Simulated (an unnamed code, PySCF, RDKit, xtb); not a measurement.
# C2H8MgSn: a search for the lowest isomer, part 2 of 2

Given the formula C2H8MgSn and nothing else, which arrangement of the atoms is the most stable in the gas at 298.15 K, and what are its properties?

xtb, the unnamed code and PySCF; isolated molecules. The steps go on from the part before.

## (12) c406c at CCSD(T)/def2-SVP

input.yaml reads:

```yaml
crystal:
  periodic: [false, false, false]
  atoms:
    - {symbol: C, position_ang: [1.256916, 0.370694, 0.106122]}
    - {symbol: C, position_ang: [0.250445, -0.487928, -0.659720]}
    - {symbol: Mg, position_ang: [0.398644, -0.021854, -3.133668]}
    - {symbol: Sn, position_ang: [-1.572638, 0.788787, -1.383677]}
    - {symbol: H, position_ang: [0.750767, 1.034648, 0.827052]}
    - {symbol: H, position_ang: [1.982591, -0.235088, 0.676105]}
    - {symbol: H, position_ang: [1.837934, 1.027948, -0.564125]}
    - {symbol: H, position_ang: [-0.273568, -1.177309, 0.024135]}
    - {symbol: H, position_ang: [0.800502, -1.204091, -1.317409]}
    - {symbol: H, position_ang: [-0.305932, 1.700374, -2.442646]}
    - {symbol: H, position_ang: [-1.572449, -0.302958, -2.917111]}
    - {symbol: H, position_ang: [1.668293, -0.558980, -4.128962]}
basis:
  gaussian:
    orbitals: def2-SVP
correlation:
  method: ccsd_t
  frozen_orbitals: {Sn: 4, C: 1, Mg: 1, H: 0}
```

Command:

```bash
$ dft run input.yaml --threads 2 --pin off --max-ram 4350MiB --events-out events.jsonl --progress --plain --runs-dir runs
```

The program printed, shortened:

```text
Warning: RAYON_NUM_THREADS=2 ignored (pool sized by the plan → 2); use --threads N
Functional definition: HF
  name "HF"
[...]
1196 factors; integrals over basis functions are off by at most 8.7e-4 eV
[...]
mean field -13420.10673424 eV, -493.1798260083 hartree, gradient 2.9e-6 eV, S^2 0.000000; 0 other end points of the search recorded, 0 dependent functions left out
7 core orbitals not correlated: weight in the atoms' cores, before any rotation towards them, 1.000 or more for the frozen orbitals, at most 0.000 for the correlated occupied ones
reference -13420.10673424 eV, -493.1798260083 hartree; 20, 20 occupied and 85, 85 virtual orbitals, 1196 factors
second order -12.57050780 eV of doubles, -0.00000000 eV of singles
cycle   1  -13.64430520 eV  change    -1.1e0 eV  update   9.4e-2
[...]
cycle   9  -14.18952004 eV  change    2.3e-6 eV  update   1.8e-5
perturbative correction -0.43981511 eV, -0.0161629073 hartree
Total energy: -13434.73606940 eV, -493.7174441592 hartree
```

Run time: 22 s. Hardware: 2 threads of Arm Neoverse V1, shared host; peak memory 0.69 GiB.

## (13) The ranking

Energies in kcal/mol from c633a; G adds the thermal terms to the CCSD(T)/def2-SVP + MP2/def2-TZVPP - MP2/def2-SVP energy.

```tsv
label	SMILES	spin	r2SCAN-D4/def2-SVP, relaxed	HF/def2-SVP	MP2/def2-SVP	CCSD(T)/def2-SVP + MP2/def2-TZVPP - MP2/def2-SVP	G	share at equilibrium	T1
c633a	[H]1[CH2][Sn]2[H][MgH]1[H][CH2]2 ‡	singlet	0.0	0.0	0.0	0.0	0.0	98.1 %	0.010
c406c	[CH3][CH2]1[MgH]2[H][Sn]1[H]2 ‡	singlet	0.9	-1.5	-0.2	2.7	2.3	1.9 %	0.010
c830a	C[CH2][SnH2][MgH]	singlet	7.6	-6.2	0.9	9.6	8.6	< 0.1 %	0.009
```

‡ marks the bonded skeleton alone, with all bonds drawn single: no Lewis structure was assigned that passes a check against the bond lengths.

Lowest found: c633a, `[H]1[CH2][Sn]2[H][MgH]1[H][CH2]2` ‡, a singlet of point group Cs. Bond lengths: C1–Sn4 2.337 Å, C2–Sn4 2.337 Å, C1–H5 1.102 Å, C1–H6 1.115 Å, C1–H7 1.102 Å, C2–H8 1.115 Å, C2–H9 1.102 Å, C2–H10 1.102 Å, Mg3–H11 1.701 Å, Sn4–H12 1.895 Å. Some angles: C1–Sn4–C2 89.2°, C1–Sn4–H12 86.7°, C2–Sn4–H12 86.7°, Sn4–C1–H5 107.4°, Sn4–C1–H6 130.8°, Sn4–C1–H7 100.9°, Sn4–C2–H8 130.8°. H12 bridges Sn4 and Mg3 (1.895 and 1.937 Å).

```xyz
12

C    -2.3787   -0.5138   -1.5833
C    -0.2971    0.1201    0.8738
Mg   -1.9141   -1.7028    0.5219
Sn   -0.0735   -0.7517   -1.2828
H    -2.6591   -1.1071   -2.4683
H    -3.2243   -0.6369   -0.8664
H    -2.4443    0.5497   -1.8642
H    -1.1131    0.0062    1.6256
H    -0.3035    1.2016    0.6626
H     0.6337   -0.1045    1.4187
H    -3.0615   -2.2729    1.6411
H    -0.4589   -2.4427   -0.5201
```

‡ marks the bonded skeleton alone, with all bonds drawn single: no Lewis structure was assigned that passes a check against the bond lengths.

## (14) Density, orbitals and dipole (PBE0/def2-TZVPD)

input.yaml reads:

```yaml
crystal:
  periodic: [false, false, false]
  atoms:
    - {symbol: C, position_ang: [-2.378659, -0.513806, -1.583284]}
    - {symbol: C, position_ang: [-0.297086, 0.120057, 0.873767]}
    - {symbol: Mg, position_ang: [-1.914072, -1.702832, 0.521910]}
    - {symbol: Sn, position_ang: [-0.073472, -0.751674, -1.282827]}
    - {symbol: H, position_ang: [-2.659136, -1.107125, -2.468270]}
    - {symbol: H, position_ang: [-3.224296, -0.636885, -0.866377]}
    - {symbol: H, position_ang: [-2.444341, 0.549699, -1.864222]}
    - {symbol: H, position_ang: [-1.113132, 0.006182, 1.625633]}
    - {symbol: H, position_ang: [-0.303460, 1.201559, 0.662590]}
    - {symbol: H, position_ang: [0.633745, -0.104543, 1.418748]}
    - {symbol: H, position_ang: [-3.061529, -2.272936, 1.641086]}
    - {symbol: H, position_ang: [-0.458898, -2.442736, -0.520089]}
basis:
  gaussian:
    orbitals: def2-TZVPD
hamiltonian:
  xc: {name: PBE0}
output: {forces: true, orbitals: {seedname: orbitals}}
```

Command:

```bash
$ dft run input.yaml --threads 2 --pin off --max-ram 4350MiB --events-out events.jsonl --progress --plain --runs-dir runs
```

The program printed, shortened:

```text
Warning: RAYON_NUM_THREADS=2 ignored (pool sized by the plan → 2); use --threads N
Functional definition: PBE0
  name "PBE0"
[...]
1552 factors; their error is unknown
[...]
mean field -13475.42366696 eV, -495.2126857906 hartree, gradient 5.2e-5 eV, S^2 0.000000; 0 other end points of the search recorded, 0 dependent functions left out
[...]
reference -13475.42371988 eV, -495.2126877354 hartree; 27, 27 occupied and 210, 210 virtual orbitals, 1552 factors
[...]
Atom 7 at    -1.113132     0.006182     1.625633 Å, force     0.177988     0.000902    -0.188418 eV/Å
Atom 8 at    -0.303460     1.201559     0.662590 Å, force    -0.004612    -0.293371     0.042512 eV/Å
Atom 9 at     0.633745    -0.104543     1.418748 Å, force    -0.263444     0.045675    -0.166492 eV/Å
Atom 10 at    -3.061529    -2.272936     1.641086 Å, force    -0.010593     0.003846     0.007991 eV/Å
Atom 11 at    -0.458898    -2.442736    -0.520089 Å, force     0.002055     0.041034    -0.012229 eV/Å
Dipole moment:     0.164562     0.271347    -0.209401 e Å
```

Run time: 11 s. Hardware: 2 threads of Arm Neoverse V1, shared host; peak memory 0.75 GiB.

## (15) Frequencies after a tight-binding relaxation (GFN2-xTB)

start.xyz reads:

```xyz
12
c633a
C     -2.378659    -0.513806    -1.583284
C     -0.297086     0.120057     0.873767
Mg    -1.914072    -1.702832     0.521910
Sn    -0.073472    -0.751674    -1.282827
H     -2.659136    -1.107125    -2.468270
H     -3.224296    -0.636885    -0.866377
H     -2.444341     0.549699    -1.864222
H     -1.113132     0.006182     1.625633
H     -0.303460     1.201559     0.662590
H      0.633745    -0.104543     1.418748
H     -3.061529    -2.272936     1.641086
H     -0.458898    -2.442736    -0.520089
```

Command:

```bash
$ xtb start.xyz --gfn 2 --ohess tight
```

The program printed, shortened:

```text
[...]
         ::                     SUMMARY                     ::
         :::::::::::::::::::::::::::::::::::::::::::::::::::::
         :: total energy             -11.000273859743 Eh    ::
         :: gradient norm              0.000123106730 Eh/a0 ::
         :: HOMO-LUMO gap              4.077260014849 eV    ::
         ::.................................................::
         :: SCC energy               -11.108266141219 Eh    ::
         :: -> isotropic ES            0.040933823095 Eh    ::
         :: -> anisotropic ES          0.004809281552 Eh    ::
         :: -> anisotropic XC          0.004191155529 Eh    ::
         :: -> dispersion             -0.008264554027 Eh    ::
         :: repulsion energy           0.107992281476 Eh    ::
         :: add. restraining           0.000000000000 Eh    ::
         :: total charge               0.000000000000 e     ::
         :::::::::::::::::::::::::::::::::::::::::::::::::::::
[...]
          | TOTAL ENERGY              -11.000273859744 Eh   |
          | TOTAL ENTHALPY            -10.911500834627 Eh   |
          | TOTAL FREE ENERGY         -10.955745187671 Eh   |
          | GRADIENT NORM               0.000123114579 Eh/α |
[...]
```

## (16) Electronic excitations (TD-CAM-B3LYP/def2-SVPD)

An in-house driver calls PySCF's response routines at TD-CAM-B3LYP/def2-SVPD; it has no typed input.

The program printed:

```text
coarse grid: 44400 points
cycle   1  E = -492.5307210482  dE = -2.064e+01  |g| = 2.970e+00  |ddm| = 1.328e+01
cycle   2  E = -434.0591552371  dE =  5.847e+01  |g| = 8.861e+00  |ddm| = 6.666e+01
cycle   3  E = -494.8255355322  dE = -6.077e+01  |g| = 1.103e+00  |ddm| = 6.575e+01
cycle   4  E = -495.1034101002  dE = -2.779e-01  |g| = 4.247e-01  |ddm| = 3.450e+00
cycle   5  E = -495.1668537913  dE = -6.344e-02  |g| = 1.892e-01  |ddm| = 7.316e-01
cycle   6  E = -495.1776763323  dE = -1.082e-02  |g| = 4.939e-02  |ddm| = 3.031e-01
cycle   7  E = -495.1783034530  dE = -6.271e-04  |g| = 5.205e-03  |ddm| = 9.008e-02
cycle   8  E = -495.1783160085  dE = -1.256e-05  |g| = 1.670e-03  |ddm| = 1.895e-02
cycle   9  E = -495.1783175912  dE = -1.583e-06  |g| = 4.823e-04  |ddm| = 6.438e-03
final grid: 90968 points
cycle  10  E = -495.1783029117  dE = -1.399e-07  |g| = 2.961e-04  |ddm| = 3.882e-03
cycle  11  E = -495.1783029348  dE = -2.317e-08  |g| = 2.094e-04  |ddm| = 1.195e-03
cycle  12  E = -495.1783029499  dE = -1.507e-08  |g| = 2.585e-05  |ddm| = 4.281e-04
cycle  13  E = -495.1783029502  dE = -3.351e-10  |g| = 1.584e-05  |ddm| = 7.405e-05
converged SCF energy = -495.1783029502

Static polarisability (au): isotropic 100.238, principal 89.267 100.852 110.594

Singlet excitations
state   eV       nm        f      main configurations
  1   5.3200    233.1   0.12977   H->L+1 0.94
  2   5.4994    225.5   0.15718   H->L 0.87
  3   6.0732    204.1   0.01232   H-2->L+1 0.90
  4   6.0825    203.8   0.21364   H->L+3 0.42, H->L+2 0.37, H-2->L 0.12
  5   6.2966    196.9   0.00680   H-1->L+1 0.47, H-1->L+2 0.15, H->L+3 0.13
  6   6.3465    195.4   0.00400   H-1->L 0.67, H->L+4 0.12
  7   6.4125    193.3   0.04413   H->L+2 0.53, H->L+3 0.22, H-2->L 0.12
  8   6.5782    188.5   0.25554   H-2->L 0.60, H->L+3 0.15, H-1->L+1 0.10

Triplet excitations (Tamm-Dancoff, eV): 4.2523 4.4156 5.4327
```

The roots found:

```tsv
excited state	energy (eV)	strength
1	5.320	0.1298
2	5.499	0.1572
3	6.073	0.0123
4	6.082	0.2136
5	6.297	0.0068
6	6.346	0.0040
7	6.412	0.0441
8	6.578	0.2555
```

## (17) The cation at the same geometry (PBE0/def2-TZVPD)

input.yaml reads:

```yaml
basis:
  gaussian: {orbitals: def2-TZVPD}
crystal:
  periodic: [false, false, false]
  atoms:
    - symbol: C
      position_ang: [-2.378659, -0.513806, -1.583284]
    - symbol: C
      position_ang: [-0.297086, 0.120057, 0.873767]
    - symbol: Mg
      position_ang: [-1.914072, -1.702832, 0.521910]
    - symbol: Sn
      position_ang: [-0.073472, -0.751674, -1.282827]
    - symbol: H
      position_ang: [-2.659136, -1.107125, -2.468270]
    - symbol: H
      position_ang: [-3.224296, -0.636885, -0.866377]
    - symbol: H
      position_ang: [-2.444341, 0.549699, -1.864222]
    - symbol: H
      position_ang: [-1.113132, 0.006182, 1.625633]
    - symbol: H
      position_ang: [-0.303460, 1.201559, 0.662590]
    - symbol: H
      position_ang: [0.633745, -0.104543, 1.418748]
    - symbol: H
      position_ang: [-3.061529, -2.272936, 1.641086]
    - symbol: H
      position_ang: [-0.458898, -2.442736, -0.520089]
total_charge: 1
magnetization: {spin_polarized: true, initial_magnetization: 1}
hamiltonian: {xc: {name: PBE0}}
```

Command:

```bash
$ dft run input.yaml --threads 2 --pin off --max-ram 4350MiB --events-out events.jsonl --progress --plain --runs-dir runs
```

The program printed, shortened:

```text
Warning: RAYON_NUM_THREADS=2 ignored (pool sized by the plan → 2); use --threads N
Functional definition: PBE0
  name "PBE0"
[...]
1552 factors; their error is unknown
[...]
mean field -13466.84720443 eV, -494.8975066058 hartree, gradient 4.9e-5 eV, S^2 0.759071; 5 other end points of the search recorded, 0 dependent functions left out
reference -13466.84725305 eV, -494.8975083925 hartree; 27, 26 occupied and 210, 211 virtual orbitals, 1552 factors
Total energy: -13466.84725305 eV, -494.8975083925 hartree
```

Run time: 26 s. Hardware: 2 threads of Arm Neoverse V1, shared host; peak memory 0.91 GiB.

Difference from the parent: 8.58 eV.

## (18) The anion at the same geometry (PBE0/def2-TZVPD)

input.yaml reads:

```yaml
crystal:
  periodic: [false, false, false]
  atoms:
    - {symbol: C, position_ang: [-2.378659, -0.513806, -1.583284]}
    - {symbol: C, position_ang: [-0.297086, 0.120057, 0.873767]}
    - {symbol: Mg, position_ang: [-1.914072, -1.702832, 0.521910]}
    - {symbol: Sn, position_ang: [-0.073472, -0.751674, -1.282827]}
    - {symbol: H, position_ang: [-2.659136, -1.107125, -2.468270]}
    - {symbol: H, position_ang: [-3.224296, -0.636885, -0.866377]}
    - {symbol: H, position_ang: [-2.444341, 0.549699, -1.864222]}
    - {symbol: H, position_ang: [-1.113132, 0.006182, 1.625633]}
    - {symbol: H, position_ang: [-0.303460, 1.201559, 0.662590]}
    - {symbol: H, position_ang: [0.633745, -0.104543, 1.418748]}
    - {symbol: H, position_ang: [-3.061529, -2.272936, 1.641086]}
    - {symbol: H, position_ang: [-0.458898, -2.442736, -0.520089]}
basis:
  gaussian:
    orbitals: def2-TZVPD
total_charge: -1
magnetization:
  spin_polarized: true
  initial_magnetization: 1
scf:
  lower_state_search: "off"
hamiltonian:
  xc: {name: PBE0}
```

Command:

```bash
$ dft run input.yaml --threads 2 --pin off --max-ram 4350MiB --events-out events.jsonl --progress --plain --runs-dir runs
```

The program printed, shortened:

```text
Warning: RAYON_NUM_THREADS=2 ignored (pool sized by the plan → 2); use --threads N
Functional definition: PBE0
  name "PBE0"
[...]
1552 factors; their error is unknown
[...]
mean field -13475.01131961 eV, -495.1975323049 hartree, gradient 6.0e-6 eV, S^2 0.751500; 0 other end points of the search recorded, 0 dependent functions left out
reference -13475.01135992 eV, -495.1975337864 hartree; 28, 27 occupied and 209, 210 virtual orbitals, 1552 factors
Total energy: -13475.01135992 eV, -495.1975337864 hartree
Checks for a lower state left out: stability, starts, cluster_reference, orbital_swaps, neighbouring_geometries, increment
```

Run time: 17 s. Hardware: 2 threads of Arm Neoverse V1, shared host; peak memory 0.81 GiB.

Parent less the species with the added electron: -0.41 eV. The extra electron isn't bound at this geometry, so the number measures the basis, not the molecule.

## (19) The triplet at the same geometry (PBE0/def2-TZVPD)

Changes to input.yaml since step 18:

```diff
@@ -18,9 +18,6 @@
     orbitals: def2-TZVPD
-total_charge: -1
 magnetization:
   spin_polarized: true
-  initial_magnetization: 1
-scf:
-  lower_state_search: "off"
+  initial_magnetization: 2
 hamiltonian:
-  xc: {name: PBE0}
+  xc: pbe0
```

Command:

```bash
$ dft run input.yaml --threads 2 --pin off --max-ram 4350MiB --events-out events.jsonl --progress --plain --runs-dir runs
```

The program printed, shortened:

```text
Warning: RAYON_NUM_THREADS=2 ignored (pool sized by the plan → 2); use --threads N
Functional definition: PBE0
  name "PBE0"
[...]
1552 factors; their error is unknown
[...]
mean field -13471.30518271 eV, -495.0613342861 hartree, gradient 7.7e-6 eV, S^2 2.005566; 5 other end points of the search recorded, 0 dependent functions left out
reference -13471.30523871 eV, -495.0613363438 hartree; 28, 26 occupied and 209, 211 virtual orbitals, 1552 factors
Total energy: -13471.30523871 eV, -495.0613363438 hartree
```

Wall time 53 s (2 threads of Arm Neoverse V1, shared host); peak memory 1.3 GiB.

It lies 4.12 eV above the singlet.

## (20) Results

What follows sums up all 2 parts.

```
                                                     quantity                                                                                value
                                       lowest structure found                                                        hydrogen-bridged, singlet, Cs
                                                next finalist                   [CH3][CH2]1[MgH]2[H][Sn]1[H]2 ‡, singlet, 2.3 kcal/mol higher in G
                    share at equilibrium, among the finalists                                                                               98.1 %
                                                       funnel  29 starts, 23 minima at GFN2-xTB, 10 screening runs, 1 rescued, 6 relaxed, 3 ranked
harmonic wavenumbers, lowest and highest (r2SCAN-D4/def2-SVP)                                                                    106 and 3145 cm⁻¹
                          rotational constants, same geometry                                                        0.1366, 0.07525, 0.06024 cm⁻¹
                              dipole moment (PBE0/def2-TZVPD)                                                                               1.83 D
                                HOMO energy (PBE0/def2-TZVPD)                                                                             -6.80 eV
                                LUMO energy (PBE0/def2-TZVPD)                                                                             -0.80 eV
                              HOMO–LUMO gap (PBE0/def2-TZVPD)                                                                              6.00 eV
                   lowest excitation (TD-CAM-B3LYP/def2-SVPD)                                                                  5.32 eV (f = 0.130)
                 strongest of the states computed, same level                                                                  6.58 eV (f = 0.256)
          lowest triplet excitation, same level, Tamm-Dancoff                                                                              4.25 eV
                                   vertical ionisation energy                                                                              8.58 eV
                                   vertical electron affinity                                   -0.41 eV (unbound: the value depends on the basis)
                                vertical triplet less singlet                                                                             +4.12 eV
```

The lowest structure found is a hydrogen-bridged structure, in which H12 bridges Sn4 and Mg3 (1.895 and 1.937 Å). The margin, 2.3 kcal/mol, is modest. r2SCAN-D4/def2-SVP, relaxed already puts its bonding pattern lowest among the structures in one piece; HF/def2-SVP favours the singlet C[CH2][SnH2][MgH]; MP2/def2-SVP favours the singlet [CH3][CH2]1[MgH]2[H][Sn]1[H]2 ‡. Spin-orbit coupling, which matters for elements this heavy, is left out. The search is not exhaustive (a finite list of starts, one conformer a finalist), so a lower isomer can't be ruled out. Patterns outside the rules of the enumeration were met only by chance. Bonds to the alkali or alkaline-earth atom are largely ionic, and its place along soft bends is ill-defined.

‡ marks the bonded skeleton alone, with all bonds drawn single: no Lewis structure was assigned that passes a check against the bond lengths.
